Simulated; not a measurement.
**Ba3Sc: from a guess to a relaxed structure**

Where does this trial cell of Ba3Sc go when cell and atoms are let free?

Method: DFT PBE, scalar-relativistic, plane waves, PAW.

## (1) The system as given

Symmetry: Fd-3m, No. 227, cubic system. The conventional cell has a = 8.625 Å, b = 8.625 Å, c = 8.625 Å, α = 90.00°, β = 90.00°, γ = 90.00°. Ba (site symmetry -3m) is surrounded by 2 Ba at 1.87 Å. Around Ba (site symmetry -43m) lie 4 Ba at 1.87 Å. Around Sc (site symmetry -43m) lie 16 Ba at 3.58 to 3.73 Å and 4 Sc at 3.73 Å.

As a file:

```
CELL_PARAMETERS angstrom
0.00000 4.31238 4.31238
4.31238 0.00000 4.31238
4.31238 4.31238 0.00000
ATOMIC_POSITIONS crystal
Ba 0.12500 0.12500 0.12500
Ba 0.12500 0.12500 0.62500
Ba 0.12500 0.62500 0.12500
Ba 0.62500 0.12500 0.12500
Ba 0.00000 0.00000 0.00000
Ba 0.25000 0.25000 0.25000
Sc 0.75000 0.75000 0.75000
Sc 0.50000 0.50000 0.50000
```

The cell is invented: random cell by space group and Wyckoff sites (Fd-3m, No. 227). Its size is a rough estimate.

## (2) A first look at the guess

The input, input.yaml:

```yaml
crystal:
  lattice:
    - [0.0, 4.31238187, 4.31238187]
    - [4.31238187, 0.0, 4.31238187]
    - [4.31238187, 4.31238187, 0.0]
  atoms:
    - { symbol: Ba, position: [0.125, 0.125, 0.125] }
    - { symbol: Ba, position: [0.125, 0.125, 0.625] }
    - { symbol: Ba, position: [0.125, 0.625, 0.125] }
    - { symbol: Ba, position: [0.625, 0.125, 0.125] }
    - { symbol: Ba, position: [0.0, 0.0, 0.0] }
    - { symbol: Ba, position: [0.25, 0.25, 0.25] }
    - { symbol: Sc, position: [0.75, 0.75, 0.75] }
    - { symbol: Sc, position: [0.5, 0.5, 0.5] }
basis:
  ecutwfc: 420
kpoints:
  mp_grid: { grid: [4, 4, 4] }
hamiltonian:
  xc: pbe
scf:
  occupations: { method: gaussian, width: 0.1 }
  lower_state_search: "off"
output:
  forces: true
  stress: true
  eigenvalues: true
```

Run with:

```bash
$ dft run input.yaml --threads 1 --pin off --max-ram 2560MiB --backend cpu --events-out ev --progress --plain --runs-dir out
```

Standard output (excerpt; [...] marks lines left out):

```text
[...]
SCF converged after 22 iterations
Free energy (F): -39809.980789 eV
[...]
E sigma→0 (E₀):  -39809.947623 eV
Entropy (-TS):   -0.066333 eV (-8.292 meV/atom)
Fermi energy:    17.378034 eV
[...]
--- Forces (eV/Å), atoms counted from 1 ---
  atom   1  Ba     0.00000000    -0.00000000     0.00000000
  atom   2  Ba     0.00000000     0.00000000    -0.00000000
  atom   3  Ba     0.00000000    -0.00000000     0.00000000
  atom   4  Ba     0.00000000     0.00000000    -0.00000000
  atom   5  Ba    -0.00000000     0.00000000     0.00000000
  atom   6  Ba    -0.00000000     0.00000000     0.00000000
  atom   7  Sc     0.00000000    -0.00000000     0.00000000
  atom   8  Sc     0.00000000     0.00000000    -0.00000000
[...]
--- Stress (GPa, compression-positive) ---
      302.387461       0.000000      -0.000000
        0.000000     302.387461      -0.000000
       -0.000000      -0.000000     302.387461
  P = ⅓ Tr σ = 302.3875 GPa (3023.875 kbar)
--- Band table (eV; the first three rows and the last of 8) ---
[...]
```

Wall time 18 s (1 thread of Intel Xeon Platinum 8488C (Sapphire Rapids), shared host); peak memory 0.54 GiB.

The probe gives pressure 302.4 GPa, largest force 0.00 eV/Å, gap on this mesh none (metal). A cheap, loose relaxation comes first.

## (3) A loose first relaxation

input.yaml, as its differences from that of step 2:

```diff
@@ -27 +27,6 @@
   eigenvalues: true
+relax:
+  adjacent_minimum: "off"
+  f_tol: 0.04
+  max_steps: 70
+  cell: { stress_tol: 0.4 }
```

Run with:

```bash
$ dft run input.yaml --threads 1 --pin off --max-ram 2560MiB --backend cpu --events-out ev --progress --plain --runs-dir out
```

Standard output:

```text
Warning: RAYON_NUM_THREADS=1 ignored (pool sized by the plan → 1); use --threads N
Engine: dft, x86_64-unknown-linux-gnu
Pseudopotentials: kind: paw
Pseudopotential: Ba, paw, valence charge 10, recommended cutoff 420 eV (normal), Ba.paw
Pseudopotential: Sc, paw, valence charge 11, recommended cutoff 420 eV (normal), Sc.paw
Functional definition: PBE
  parameter kappa = 0.804
  parameter beta = 0.06672455060314922
  exchange = pbe_x(kappa = kappa, mu = beta*pi^2/3)
  correlation = pbe_c(beta = beta)
Crystal: 8 atoms, lattice volume = 160.392 Å³
Basis set: ecut = 420 eV, 3119 PW (Γ), exchange–correlation on 90×90×90 points (8 copies of the dense FFT grid, shifted against one another)
Bands: 50, of which v1, the nominal top of the filled ones, is band 41 counted from 1 (40 counted from 0)
Symmetry: 48 space group operations
Space group: Fd-3m (ITA 227), of the structure as read, at distance tolerance 5.4e-5 Å
k-points: 8 of 64
Non-local potential: Ba, projectors of the file, l = 0: 3, l = 1: 2, l = 2: 2, l = 3: 2
Non-local potential: Sc, projectors of the file, l = 0: 3, l = 1: 2, l = 2: 3, l = 3: 1
PAW form: soft (Blöchl's): semilocal exchange-correlation on the pseudo side does not see the compensation charge
PAW one-centre angular grid: Ba, 194 points (default); XC on 64 Gauss nodes
PAW one-centre angular grid: Sc, 590 points (default); XC on 64 Gauss nodes
Initial density: superposition of atomic densities (neutral atoms: chi_scale 0, normalization atom), corrected by the library's trained network
Initial wavefunctions: pseudopotential atomic-orbital guess
Functional: x = pbe(κ = 0.804, μ = 0.2195149727645171), c = pbe(β = 0.06672455060314922)
SCF iter   1: F=—  HF=-86867.914988 eV  |F-HF|=—  |Δ(HF+E_count)|=         —  Δρ=3.46e0  dr2=6.20e4  ethr=1.77e-3  ⟨swp⟩=93.0  Hψ=21547  notcnv=10  defer=192
preconditioner: auto → LDOS  [metal: Δε(μ)=0.064 eV  Ē_g=27.481 eV  σ=0.100 eV  W_gap=0.35  n_scr=50 (ndim 8)  ℏωp=19.9 eV  f_vac=0.584  D(μ)=17.98/eV (n_scr^D=258)  β→1.0]
SCF iter   2: F=—  HF=-52926.990293 eV  |F-HF|=—  |Δ(HF+E_count)|=    3.39e4  Δρ=2.17e0  dr2=2.08e4  ethr=1.77e-3  ⟨swp⟩=27.9  Hψ=12415  notcnv=0  defer=32
SCF iter   3: F=—  HF=-41996.623046 eV  |F-HF|=—  |Δ(HF+E_count)|=    1.09e4  Δρ=1.06e0  dr2=3.03e3  ethr=1.77e-3  ⟨swp⟩=30.4  Hψ=11897  notcnv=0  defer=62
SCF iter   4: F=—  HF=-40549.648797 eV  |F-HF|=—  |Δ(HF+E_count)|=    1.45e3  Δρ=7.33e-1  dr2=1.32e3  ethr=1.77e-3  ⟨swp⟩=19.6  Hψ=5747  notcnv=0  defer=49
SCF iter   5: F=—  HF=-39953.669374 eV  |F-HF|=—  |Δ(HF+E_count)|=    5.96e2  Δρ=3.70e-1  dr2=4.78e2  ethr=1.77e-3  ⟨swp⟩=18.6  Hψ=5490  notcnv=0  defer=11
SCF iter   6: F=—  HF=-40065.223736 eV  |F-HF|=—  |Δ(HF+E_count)|=    1.12e2  Δρ=6.66e-1  dr2=1.46e3  ethr=1.77e-3  ⟨swp⟩=15.8  Hψ=5695  notcnv=0  defer=16  recentre
SCF iter   7: F=—  HF=-40370.167695 eV  |F-HF|=—  |Δ(HF+E_count)|=    3.05e2  Δρ=6.66e-1  dr2=2.61e3  ethr=1.77e-3  ⟨swp⟩=18.9  Hψ=6201  notcnv=0  defer=39
SCF iter   8: F=—  HF=-40018.407577 eV  |F-HF|=—  |Δ(HF+E_count)|=    3.52e2  Δρ=3.28e-1  dr2=2.58e2  ethr=1.77e-3  ⟨swp⟩=19.1  Hψ=5439  notcnv=0  defer=44
SCF iter   9: F=—  HF=-39841.238240 eV  |F-HF|=—  |Δ(HF+E_count)|=    1.77e2  Δρ=1.25e-1  dr2=5.34e1  ethr=1.77e-3  ⟨swp⟩=13.2  Hψ=2421  notcnv=0  defer=27
SCF iter  10: F=—  HF=-39829.304804 eV  |F-HF|=—  |Δ(HF+E_count)|=    1.19e1  Δρ=1.16e-1  dr2=3.26e1  ethr=1.77e-3  ⟨swp⟩=10.4  Hψ=1424  notcnv=0  defer=24
SCF iter  11: F=—  HF=-39816.700571 eV  |F-HF|=—  |Δ(HF+E_count)|=    1.26e1  Δρ=6.73e-2  dr2=1.85e1  ethr=1.77e-3  ⟨swp⟩=11.0  Hψ=1908  notcnv=0  defer=22
SCF iter  12: F=—  HF=-39811.452594 eV  |F-HF|=—  |Δ(HF+E_count)|=    5.25e0  Δρ=3.47e-2  dr2=8.55e0  ethr=1.77e-3  ⟨swp⟩=12.5  Hψ=2115  notcnv=0  defer=18
SCF iter  13: F=—  HF=-39812.408699 eV  |F-HF|=—  |Δ(HF+E_count)|=   9.56e-1  Δρ=6.14e-2  dr2=1.09e1  ethr=1.77e-3  ⟨swp⟩=9.0  Hψ=1675  notcnv=0  defer=23
SCF iter  14: F=—  HF=-39810.491031 eV  |F-HF|=—  |Δ(HF+E_count)|=    1.92e0  Δρ=2.28e-2  dr2=1.46e0  ethr=1.77e-3  ⟨swp⟩=10.0  Hψ=1368  notcnv=0  defer=12
SCF iter  15: F=—  HF=-39809.998993 eV  |F-HF|=—  |Δ(HF+E_count)|=   4.92e-1  Δρ=4.77e-3  dr2=9.01e-2  ethr=1.77e-3  ⟨swp⟩=6.9  Hψ=1003  notcnv=0  defer=12
SCF iter  16: F=—  HF=-39809.980983 eV  |F-HF|=—  |Δ(HF+E_count)|=   1.80e-2  Δρ=8.05e-4  dr2=1.25e-3  ethr=1.10e-4  ⟨swp⟩=3.9  Hψ=898  notcnv=0  defer=12
SCF iter  17: F=—  HF=-39809.981409 eV  |F-HF|=—  |Δ(HF+E_count)|=   4.26e-4  Δρ=1.04e-3  dr2=3.05e-3  ethr=1.53e-6  ⟨swp⟩=3.5  Hψ=797  notcnv=0  defer=11
SCF iter  18: F=—  HF=-39809.980823 eV  |F-HF|=—  |Δ(HF+E_count)|=   5.86e-4  Δρ=3.51e-4  dr2=3.08e-4  ethr=1.53e-6  ⟨swp⟩=3.8  Hψ=809  notcnv=0  defer=11
SCF iter  19: F=—  HF=-39809.980702 eV  |F-HF|=—  |Δ(HF+E_count)|=   1.21e-4  Δρ=7.66e-5  dr2=1.72e-5  ethr=3.76e-7  ⟨swp⟩=2.4  Hψ=637  notcnv=0  defer=11
SCF iter  20: F=—  HF=-39809.980789 eV  |F-HF|=—  |Δ(HF+E_count)|=   8.68e-5  Δρ=1.34e-5  dr2=3.09e-7  ethr=2.10e-8  ⟨swp⟩=3.2  Hψ=810  notcnv=0  defer=11
SCF iter  21: F=-39809.980789 eV  HF=-39809.980789 eV  |F-HF|=1.83e-8  |Δ(HF+E_count)|=   3.23e-8  Δρ=2.41e-6  dr2=1.87e-8  ethr=1.22e-10  ⟨swp⟩=28.0  Hψ=4046  notcnv=0
SCF 1 converged in 21 iterations: F = -39809.980789 eV  dr2 = 1.87e-8
relax step   1: F+E_penalty+E_count = -39809.98078920 eV  Δ(F+E_penalty+E_count) = +0.000e0 eV  max|allowed force component| = 1.365e-16 eV/Å  Δτ_max = 0.0000 Å  P = +302.386 GPa  Ω = 160.392 Å³  (21 SCF iters, dr2 threshold 1.00e-7 eV, accepted)
[... from here on, the SCF cycles and remarks between the steps are left out ...]
relax step   2: F+E_penalty+E_count = -39848.66752139 eV  Δ(F+E_penalty+E_count) = -3.869e1 eV  max|allowed force component| = 3.910e-16 eV/Å  Δτ_max = 0.0000 Å  P = +208.313 GPa  Ω = 185.011 Å³  energy of the carried Pulay correction = -9.097e-3 eV  (9 SCF iters, dr2 threshold 8.00e-7 eV, accepted)
relax step   3: F+E_penalty+E_count = -39877.85160608 eV  Δ(F+E_penalty+E_count) = -2.918e1 eV  max|allowed force component| = 1.041e-16 eV/Å  Δτ_max = 0.0000 Å  P = +142.871 GPa  Ω = 212.029 Å³  energy of the carried Pulay correction = -1.771e-2 eV  (9 SCF iters, dr2 threshold 8.00e-7 eV, accepted)
relax step   4: F+E_penalty+E_count = -39899.65589572 eV  Δ(F+E_penalty+E_count) = -2.180e1 eV  max|allowed force component| = 7.777e-17 eV/Å  Δτ_max = 0.0000 Å  P = +97.242 GPa  Ω = 241.557 Å³  energy of the carried Pulay correction = -2.583e-2 eV  (9 SCF iters, dr2 threshold 8.00e-7 eV, accepted)
relax step   5: F+E_penalty+E_count = -39915.72717703 eV  Δ(F+E_penalty+E_count) = -1.607e1 eV  max|allowed force component| = 6.274e-17 eV/Å  Δτ_max = 0.0000 Å  P = +65.314 GPa  Ω = 273.707 Å³  energy of the carried Pulay correction = -3.345e-2 eV  (9 SCF iters, dr2 threshold 8.00e-7 eV, accepted)
relax step   6: F+E_penalty+E_count = -39927.29416145 eV  Δ(F+E_penalty+E_count) = -1.157e1 eV  max|allowed force component| = 9.035e-17 eV/Å  Δτ_max = 0.0000 Å  P = +42.547 GPa  Ω = 308.589 Å³  energy of the carried Pulay correction = -4.059e-2 eV  (8 SCF iters, dr2 threshold 8.00e-7 eV, accepted)
relax step   7: F+E_penalty+E_count = -39935.22813364 eV  Δ(F+E_penalty+E_count) = -7.934e0 eV  max|allowed force component| = 8.558e-17 eV/Å  Δτ_max = 0.0000 Å  P = +25.943 GPa  Ω = 346.317 Å³  energy of the carried Pulay correction = -4.727e-2 eV  (10 SCF iters, dr2 threshold 8.00e-7 eV, accepted)
relax step   8: F+E_penalty+E_count = -39940.13485804 eV  Δ(F+E_penalty+E_count) = -4.907e0 eV  max|allowed force component| = 4.836e-17 eV/Å  Δτ_max = 0.0000 Å  P = +13.471 GPa  Ω = 387.000 Å³  energy of the carried Pulay correction = -5.351e-2 eV  (9 SCF iters, dr2 threshold 8.00e-7 eV, accepted)
relax step   9: F+E_penalty+E_count = -39942.42564464 eV  Δ(F+E_penalty+E_count) = -2.291e0 eV  max|allowed force component| = 5.215e-17 eV/Å  Δτ_max = 0.0000 Å  P = +3.859 GPa  Ω = 430.751 Å³  energy of the carried Pulay correction = -5.933e-2 eV  (8 SCF iters, dr2 threshold 8.00e-7 eV, accepted)
relax step  10: F+E_penalty+E_count = -39942.68174756 eV  Δ(F+E_penalty+E_count) = -2.561e-1 eV  max|allowed force component| = 3.260e-17 eV/Å  Δτ_max = 0.0000 Å  P = +0.270 GPa  Ω = 451.205 Å³  energy of the carried Pulay correction = -6.180e-2 eV  (7 SCF iters, dr2 threshold 8.00e-7 eV, accepted)
relax step  11: F+E_penalty+E_count = -39948.24962999 eV  Δ(F+E_penalty+E_count) = -5.568e0 eV  max|allowed force component| = 3.874e-17 eV/Å  Δτ_max = 0.0000 Å  P = +9.632 GPa  Ω = 451.205 Å³  stress off target by 9.63e0 GPa  SCF on the basis re-selected at this cell (its energy is not comparable with the rows above)  (10 SCF iters)
relax step  12: F+E_penalty+E_count = -39950.49475261 eV  Δ(F+E_penalty+E_count) = -2.245e0 eV  max|allowed force component| = 3.657e-17 eV/Å  Δτ_max = 0.0000 Å  P = +5.573 GPa  Ω = 499.584 Å³  energy of the carried Pulay correction = -2.196e-3 eV  (9 SCF iters, dr2 threshold 8.00e-7 eV, accepted)
relax step  13: F+E_penalty+E_count = -39951.82429590 eV  Δ(F+E_penalty+E_count) = -1.330e0 eV  max|allowed force component| = 1.905e-17 eV/Å  Δτ_max = 0.0000 Å  P = +2.908 GPa  Ω = 551.302 Å³  energy of the carried Pulay correction = -5.516e-3 eV  (9 SCF iters, dr2 threshold 8.00e-7 eV, accepted)
relax step  14: F+E_penalty+E_count = -39952.51578608 eV  Δ(F+E_penalty+E_count) = -6.915e-1 eV  max|allowed force component| = 2.067e-17 eV/Å  Δτ_max = 0.0000 Å  P = +1.188 GPa  Ω = 607.933 Å³  energy of the carried Pulay correction = -9.295e-3 eV  (10 SCF iters, dr2 threshold 8.00e-7 eV, accepted)
relax step  15: F+E_penalty+E_count = -39952.75006696 eV  Δ(F+E_penalty+E_count) = -2.343e-1 eV  max|allowed force component| = 2.400e-17 eV/Å  Δτ_max = 0.0000 Å  P = +0.179 GPa  Ω = 668.315 Å³  energy of the carried Pulay correction = -1.273e-2 eV  (9 SCF iters, dr2 threshold 8.00e-7 eV, accepted)
relax step  16: F+E_penalty+E_count = -39952.78510228 eV  Δ(F+E_penalty+E_count) = -3.504e-2 eV  max|allowed force component| = 1.475e-17 eV/Å  Δτ_max = 0.0000 Å  P = +0.271 GPa  Ω = 668.315 Å³  stress off target by 2.71e-1 GPa  SCF on the basis re-selected at this cell (its energy is not comparable with the rows above)  (7 SCF iters)
basis re-selected at this cell: Δ(F+E_penalty+E_count) = -3.504e-2 eV, ΔP = +0.092 GPa vs the last step (what re-selecting the basis moved, of the pressure what is left beyond the Pulay correction that the steps carried, after the strain that the cell walked since its last selection, with what the two solves' SCF thresholds leave and, on support functions, any second-order correction that the steps lacked; it is no measure of the basis error at this ecutwfc). The dense FFT grid was sized anew with the basis: this SCF ran on 72×72×72 points, the steps before it on 60×60×60, so part of this shift can come from that change (see relax.cell in the input reference). This SCF's stress stands 2.71e-1 GPa from its target on what of the cell is left free (relax.cell.stress_tol is 4.00e-1 GPa) and its largest allowed force component is 1.47e-17 eV/Å (relax.f_tol is 4.00e-2 eV/Å): within both
SCF converged after 7 iterations
Free energy (F): -39952.785102 eV
Harris-Foulkes:  -39952.785102 eV  (|F-HF|=2.47e-9)
Internal energy: -39952.591739 eV  (E = F + TS)
E sigma→0 (E₀):  -39952.688421 eV
Entropy (-TS):   -0.193363 eV (-24.170 meV/atom)
Fermi energy:    2.762151 eV
--- Per-component energies (eV) ---
  E_band       = -1201.006239
  E_kinetic    = 1532.930018
  E_local      = -6549.560566  (includes V_loc(G=0)·N_el)
  E_nonlocal   = 519.730559
  E_hartree    = 2401.641478
  E_xc         = -1205.321615
  E_vxc        = -1057.993207  (∫ρ·V_xc dr)
  E_paw        = -33268.990299  (= ΣΔE_a)
  E_vpaw       = -449.393757  (= ΣTr[D̂ρ^β])
  E_aug_tail   = 0.000009  (compensation charges beyond the density's cutoff)
  E_ewald      = -3383.021324
  E_smearing   = -0.193363  (= −TS)
  E_closure    = -0.000000  (closes the sum)
  Σ components = -39952.785102   (vs F -39952.785102, Δ=0.00e0)
--- Forces (eV/Å), atoms counted from 1 ---
  atom   1  Ba     0.00000000    -0.00000000    -0.00000000
  atom   2  Ba     0.00000000    -0.00000000    -0.00000000
  atom   3  Ba     0.00000000    -0.00000000     0.00000000
  atom   4  Ba     0.00000000    -0.00000000    -0.00000000
  atom   5  Ba    -0.00000000     0.00000000     0.00000000
  atom   6  Ba     0.00000000    -0.00000000    -0.00000000
  atom   7  Sc     0.00000000    -0.00000000    -0.00000000
  atom   8  Sc    -0.00000000     0.00000000     0.00000000
  max |Σ_I F_I| component: 1.16e-17 eV/Å
--- Stress (GPa, compression-positive) ---
        0.270672      -0.000000       0.000000
       -0.000000       0.270672      -0.000000
        0.000000      -0.000000       0.270672
  P = ⅓ Tr σ = 0.2707 GPa (2.707 kbar)
--- Band table (eV; the first three rows and the last of 8) ---
  k-point 0: bands = ["-48.8434", "-48.8434", "-27.4382", "-27.4382", "-27.4382", "-27.4382", "-27.4382", "-27.4382", "-26.5258", "-26.1261", "-26.1261", "-26.1261", "-25.7483", "-25.2513", "-13.1224", "-13.1224", "-13.1224", "-11.4668", "-11.3010", "-11.3010", "-11.2997", "-11.2997", "-11.2997", "-11.2308", "-11.2308", "-11.2308", "-11.1913", "-11.1913", "-11.1913", "-9.2984", "-9.2984", "-9.2984", "0.8502", "2.0223", "2.0223", "2.3397", "2.3397", "2.3397", "2.3457", "2.8261", "2.8261", "2.8261", "2.8416", "2.8416", "2.8572", "2.8572", "2.8572", "2.9963", "2.9963", "3.0791"]
[... 3 lines left out ...]
--- Relaxed structure (14 steps of the walk, 14 accepted, 2 SCFs on fresh bases) ---
  F+E_penalty+E_count = -39952.78510228 eV   max|allowed force component| = 1.475e-17 eV/Å   (the final SCF, on the basis selected at the relaxed cell)
  cell:  # Å, volume = 668.3153 Å³
    - [3.2881093135612427e-34, 6.939323560248011, 6.939323560248011]
    - [6.939323560248011, -3.5516337421625844e-33, 6.939323560248011]
    - [6.939323560248011, 6.939323560248011, -2.496732296118839e-33]
  atoms:
    - { symbol: Ba, position: [0.125, 0.125, 0.125] }
    - { symbol: Ba, position: [0.125, 0.125, 0.625] }
    - { symbol: Ba, position: [0.125, 0.625, 0.125] }
    - { symbol: Ba, position: [0.625, 0.125, 0.125] }
    - { symbol: Ba, position: [-5.024893303056014e-35, 2.4342235938976857e-34, 6.114419013411687e-35] }
    - { symbol: Ba, position: [0.25, 0.25, 0.25] }
    - { symbol: Sc, position: [0.7500000000000001, 0.7500000000000001, 0.7500000000000001] }
    - { symbol: Sc, position: [0.5, 0.5, 0.5] }
```

It took 1.8 min on 1 thread of Intel Xeon Platinum 8488C (Sapphire Rapids), shared host; peak memory 0.97 GiB.

Step by step:

```csv
step,E - E(step 1) (eV/cell),largest force component (eV/Å),pressure (GPa),volume (Å³)
1,0.0000,0.0000,302.39,160.39
2,-38.6867,0.0000,208.31,185.01
3,-67.8708,0.0000,142.87,212.03
4,-89.6751,0.0000,97.24,241.56
5,-105.7464,0.0000,65.31,273.71
6,-117.3134,0.0000,42.55,308.59
7,-125.2473,0.0000,25.94,346.32
8,-130.1541,0.0000,13.47,387.00
9,-132.4449,0.0000,3.86,430.75
10,-132.7010,0.0000,0.27,451.21
11,-138.2688,0.0000,9.63,451.21
12,-140.5140,0.0000,5.57,499.58
13,-141.8435,0.0000,2.91,551.30
14,-142.5350,0.0000,1.19,607.93
15,-142.7693,0.0000,0.18,668.32
16,-142.8043,0.0000,0.27,668.32
```

Step 1 is the start. Steps 11, 16 each repeat the geometry before them on a plane-wave basis chosen anew, so the energy can jump there without any move.

Lengths and angles in the start's conventional setting:

|  | before | after | change |
| --- | --- | --- | --- |
| a (Å) | 8.625 | 13.879 | +60.9 % |
| b (Å) | 8.625 | 13.879 | +60.9 % |
| c (Å) | 8.625 | 13.879 | +60.9 % |
| volume (Å³/atom) | 20.05 | 83.54 | +316.7 % |
| shortest distance (Å) | 1.867 | 3.005 | +60.9 % |
| space group (0.01 Å) | Fd-3m | Fd-3m | same |

Forces and stress were held to the start's 48 operations: a distortion of lower symmetry was not tested.

## (4) Spin check on a coarse mesh

The input, input.yaml:

```yaml
crystal:
  lattice:
    - [0.0, 6.9393235602, 6.9393235602]
    - [6.9393235602, 0.0, 6.9393235602]
    - [6.9393235602, 6.9393235602, 0.0]
  atoms:
    - { symbol: Ba, position: [0.625, 0.625, 0.625] }
    - { symbol: Ba, position: [0.625, 0.625, 0.125] }
    - { symbol: Ba, position: [0.625, 0.125, 0.625] }
    - { symbol: Ba, position: [0.125, 0.625, 0.625] }
    - { symbol: Ba, position: [0.5, 0.5, 0.5] }
    - { symbol: Ba, position: [0.75, 0.75, 0.75] }
    - { symbol: Sc, position: [0.25, 0.25, 0.25], spin: 1.0 }
    - { symbol: Sc, position: [0.0, 0.0, 0.0], spin: 1.0 }
basis:
  ecutwfc: 420
kpoints:
  mp_grid: { grid: [2, 2, 2] }
hamiltonian:
  xc: pbe
scf:
  occupations: { method: gaussian, width: 0.1 }
  lower_state_search: "off"
output:
  forces: true
  stress: true
  eigenvalues: true
  populations: true
magnetization:
  spin_polarized: true
```

Run with:

```bash
$ dft run input.yaml --threads 1 --pin off --max-ram 2560MiB --backend cpu --events-out ev --progress --plain --runs-dir out
```

Standard output (excerpt; [...] marks lines left out):

```text
[...]
SCF converged after 27 iterations
Magnetization: 1.8018 μB (41.9009 up, 40.0991 down)
Absolute magnetization: 3.5150 μB (∫|ρ↑−ρ↓|, with the PAW one-centre terms)
Spin contamination: 0.5432 ħ² per cell (⟨S²⟩ above its minimum at these occupations)
[...]
Free energy (F): -39952.921465 eV
[...]
E sigma→0 (E₀):  -39952.849878 eV
Entropy (-TS):   -0.143173 eV (-17.897 meV/atom)
Fermi energy:    2.732552 eV
[...]
  P = ⅓ Tr σ = 0.2911 GPa (2.911 kbar)
--- Band table (eV; the first three rows and the last of 6) ---
[...]
--- Löwdin populations: 8 sites ---
  site symbol       q [e]    m [muB]
     0     Ba      8.6838    -0.0478
     1     Ba      8.6838    -0.0478
     2     Ba      8.6838    -0.0478
     3     Ba      8.6838    -0.0478
     4     Ba      8.3459    -0.0343
     5     Ba      8.3459    -0.0343
     6     Sc     10.9249     1.3377
     7     Sc     10.9249     1.3377
  spilling = 0.106380 (of n_electrons = 82.000000)
```

It took 24 s on 1 thread of Intel Xeon Platinum 8488C (Sapphire Rapids), shared host; peak memory 1.1 GiB.

Per atom:

| atom | moment in the atom's sphere (μB) | Löwdin electrons |
| --- | --- | --- |
| Ba1 | -0.03 | 8.68 |
| Ba2 | -0.03 | 8.68 |
| Ba3 | -0.03 | 8.68 |
| Ba4 | -0.03 | 8.68 |
| Ba5 | -0.06 | 8.35 |
| Ba6 | -0.06 | 8.35 |
| Sc7 | 1.28 | 10.92 |
| Sc8 | 1.28 | 10.92 |

The Löwdin counts miss 8.72 of the 82 electrons, which the atomic orbitals do not span, so they are no charges.

The same cell is solved with trial moments on Sc. The largest site moment that stays is 1.28 μB and the cell's total 1.80 μB. The workflow keeps spin only above 0.25 μB on a site, so spin is kept from here on.

[end of part 1 of 3]
